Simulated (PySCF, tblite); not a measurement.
# C₄H₇BrO: geometry, infrared bands and NMR shifts

Wanted: the infrared bands and NMR shifts of C₄H₇BrO (`COC/C=C/Br`), by calculation.

Programs: tblite 0.8.0 and PySCF 2.14.0, with density-fitted response routines of our own. Each step states its level of theory. These are calculated values for one molecule in the gas phase, unless marked as measured. Atoms are numbered from 0 throughout.

## (1) Starting geometry

13 atoms, charge 0, multiplicity 1; geometry from: force field or distance geometry start.

Bonds of the start (Å): C0–O1 1.41, O1–C2 1.44, C2–C3 1.49, C3–C4 1.33, C4–Br5 1.85, C0–H6 1.09, C0–H7 1.10, C0–H8 1.10, C2–H9 1.10, C2–H10 1.09, C3–H11 1.10, C4–H12 1.09.

## (2) Optimising the geometry with GFN2-xTB

Job settings and geometry (Å):

```
{"job": {"kind": "relax", "xc": "GFN2-xTB", "basis": "xTB"}, "charge": 0, "multiplicity": 1}
C     -1.944700     0.895700     0.491900
O     -0.576400     0.705500     0.216800
C     -0.174300    -0.655300     0.449400
C      1.274400    -0.831900     0.151600
C      2.121600     0.111800    -0.239200
Br     3.918100    -0.175500    -0.589200
H     -2.178700     0.670300     1.534400
H     -2.186400     1.954000     0.312500
H     -2.559200     0.276200    -0.170200
H     -0.767500    -1.311700    -0.205900
H     -0.383800    -0.926900     1.487100
H      1.643900    -1.853500     0.307300
H      1.808600     1.141700    -0.399900
```

On the command line:

```sh
OMP_NUM_THREADS=1 python probes_run.py task.json out
```

This one command runs all jobs of the session in turn.

**Question.** This job is followed by: GFN2-xTB harmonic vibrations, gas phase; GIAO PBE0/pcSseg-1 NMR shielding, non-relativistic, gas phase. What will the session give for the following? strongest single infrared mode (GFN2-xTB); zero-point energy (GFN2-xTB); 13C shifts against TMS (PBE0/pcSseg-1); 1H shifts against TMS (PBE0/pcSseg-1, means over atoms taken as alike); 17O shifts against H2O (PBE0/pcSseg-1); 79Br shifts against HBr (PBE0/pcSseg-1).

The runs gave:

| quantity | value |
| --- | --- |
| strongest single infrared mode (GFN2-xTB) | 1130 cm⁻¹, 77 km/mol |
| zero-point energy (GFN2-xTB) | 62.7 kcal/mol |
| 13C shifts against TMS (PBE0/pcSseg-1) | 141.7, 128.4, 76.8, 61.4 ppm |
| 1H shifts against TMS (PBE0/pcSseg-1, means over atoms taken as alike) | 6.44, 6.20, 4.11, 3.60 ppm |
| 17O shifts against H2O (PBE0/pcSseg-1) | 17.6 ppm |
| 79Br shifts against HBr (PBE0/pcSseg-1) | 493 ppm |

**Reading.** The optimisation took 27 steps and gained 0.054 eV; among the close pairs (by a distance rule), C4–Br5 changed most, from 1.853 to 1.887 Å. No mode is imaginary among the 33: a minimum at this level. The strongest single mode, at 1130 cm⁻¹, is carried by O1, C0, C2. Unscaled tight-binding wavenumbers are off by several per cent, some by more. Its intensities can rank the bands wrongly. C4 stands next to heavy halogen, whose spin-orbit shielding this run leaves out, so the computed shift lies too far downfield, most of all for carbon beside Br or I. At PBE0/pcSseg-1: Shielding is most anisotropic at Br5 (span 1298 ppm, paramagnetic term -991 ppm). Spin-orbit coupling is left out, which matters for shieldings and couplings at and beside the heavy atoms.

Wall time with 13 atoms in the input: PBE0/pcSseg-1 NMR shielding in PySCF, 18 s, on one thread of Arm Neoverse V2. The hosts were shared with other jobs.
